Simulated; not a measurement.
# LiGdSe2: a single-point run

Wanted: a converged single-point run for LiGdSe2, and a check of what comes out. The structure is shown as the input types it.

Method: DFT PBE, scalar-relativistic, plane waves, PAW; settings changed (as first typed).

1 further run of the same task is left out (set aside as unsound or not needed). Runs told in other sessions of the task aren't counted.

### 1 The system as given

Symmetry: P1, No. 1, triclinic system. The conventional cell has a = 7.343 Å, b = 7.343 Å, c = 7.343 Å, α = 90.00°, β = 90.00°, γ = 90.00°. Gd (site symmetry 1) has 7 Se at 2.87 to 3.40 Å and 1 Li at 3.38 Å in its first shell of neighbours. Gd (site symmetry 1) has 6 Se at 2.84 to 3.15 Å in its first shell of neighbours. Gd (site symmetry 1) has 5 Se at 2.71 to 3.01 Å in its first shell of neighbours. Gd (site symmetry 1) has 5 Se at 2.84 to 3.06 Å in its first shell of neighbours. Li (site symmetry 1) is surrounded by 3 Se at 2.37 to 2.44 Å. Li (site symmetry 1) has 4 Se at 2.36 to 2.43 Å in its first shell of neighbours. Li (site symmetry 1) is surrounded by 3 Se at 2.47 to 2.53 Å. Around Li (site symmetry 1) lie 4 Se at 2.36 to 2.55 Å. Only part of the 16 independent sites is listed.

Structure file:

```
Gd Li Se
1.0
     7.34326    0.00000    0.00000
     0.00000    7.34326    0.00000
     0.00000    0.00000    7.34326
Gd Li Se
4 4 8
Direct
  0.21114 0.12997 0.03024
  0.64167 0.65030 0.91334
  0.10227 0.65632 0.24772
  0.73430 0.18013 0.47883
  0.59175 0.66714 0.40570
  0.66974 0.16629 0.00533
  0.21348 0.31084 0.55105
  0.06805 0.80862 0.65772
  0.90253 0.39348 0.06924
  0.84193 0.97914 0.80895
  0.39240 0.43154 0.28772
  0.09351 0.02998 0.39153
  0.86147 0.55044 0.56213
  0.27146 0.76091 0.91305
  0.46269 0.28613 0.77596
  0.58318 0.93305 0.22284
```

### 2 Input and run

input.yaml

```yaml
crystal:
  lattice:
    - [7.3432641303, 0.0, 0.0]
    - [0.0, 7.3432641303, 0.0]
    - [0.0, 0.0, 7.3432641303]
  atoms:
    - { symbol: Gd, position: [0.2111387082, 0.129968969, 0.0302431065], spin: 7.58 }
    - { symbol: Gd, position: [0.641667833, 0.6502968784, 0.9133409814], spin: 7.58 }
    - { symbol: Gd, position: [0.1022725858, 0.6563199581, 0.2477237481], spin: 7.56 }
    - { symbol: Gd, position: [0.7342963719, 0.1801342872, 0.4788333591], spin: 7.58 }
    - { symbol: Li, position: [0.5917527872, 0.667141978, 0.4056958499] }
    - { symbol: Li, position: [0.6697416855, 0.1662898239, 1.0053292401] }
    - { symbol: Li, position: [0.2134780461, 0.3108403337, 0.55105262] }
    - { symbol: Li, position: [0.0680504336, 0.8086171459, 0.6577229171] }
    - { symbol: Se, position: [0.9025318551, 0.3934845562, 0.0692418508] }
    - { symbol: Se, position: [0.8419304327, 0.9791439134, 0.8089496049] }
    - { symbol: Se, position: [0.3924006191, 0.431535111, 0.2877248721] }
    - { symbol: Se, position: [0.0935115021, 0.0299792151, 0.3915256395] }
    - { symbol: Se, position: [0.8614698537, 0.5504425159, 0.5621280804] }
    - { symbol: Se, position: [0.271464266, 0.7609116807, 0.9130540723] }
    - { symbol: Se, position: [0.4626905061, 0.2861332545, 0.775961986] }
    - { symbol: Se, position: [0.5831758539, 0.9330474895, 0.2228380886] }
basis:
  ecutwfc: 420
kpoints:
  mp_grid: { grid: [1, 1, 1] }
hamiltonian:
  xc: pbe
scf:
  occupations: { method: gaussian, width: 0.05 }
  lower_state_search: "off"
  max_iter: 50
output:
  forces: true
  eigenvalues: true
  stress: true
magnetization:
  spin_polarized: true
```

Command:

```bash
> dft run input.yaml --threads 8 --pin off --max-ram 14336MiB --backend cpu --events-out ev --progress --plain --runs-dir out
```

What happens when this is run?

This run ends as converged. That alone doesn't make the input a sound one.

In the input, kpoints.mp_grid.grid is [1, 1, 1]. One k-point can't sample the Brillouin zone of so small a cell.

The test: set kpoints.mp_grid.grid to [2, 2, 2].

Of two timed runs behind this (inputs of 16 atoms), the shorter took 6.5 s of wall time and the longer 42 s, on 8 threads of Arm Neoverse V1. Among them: PBE single point, 42 s. The hosts were shared with other jobs. The program was a development build.
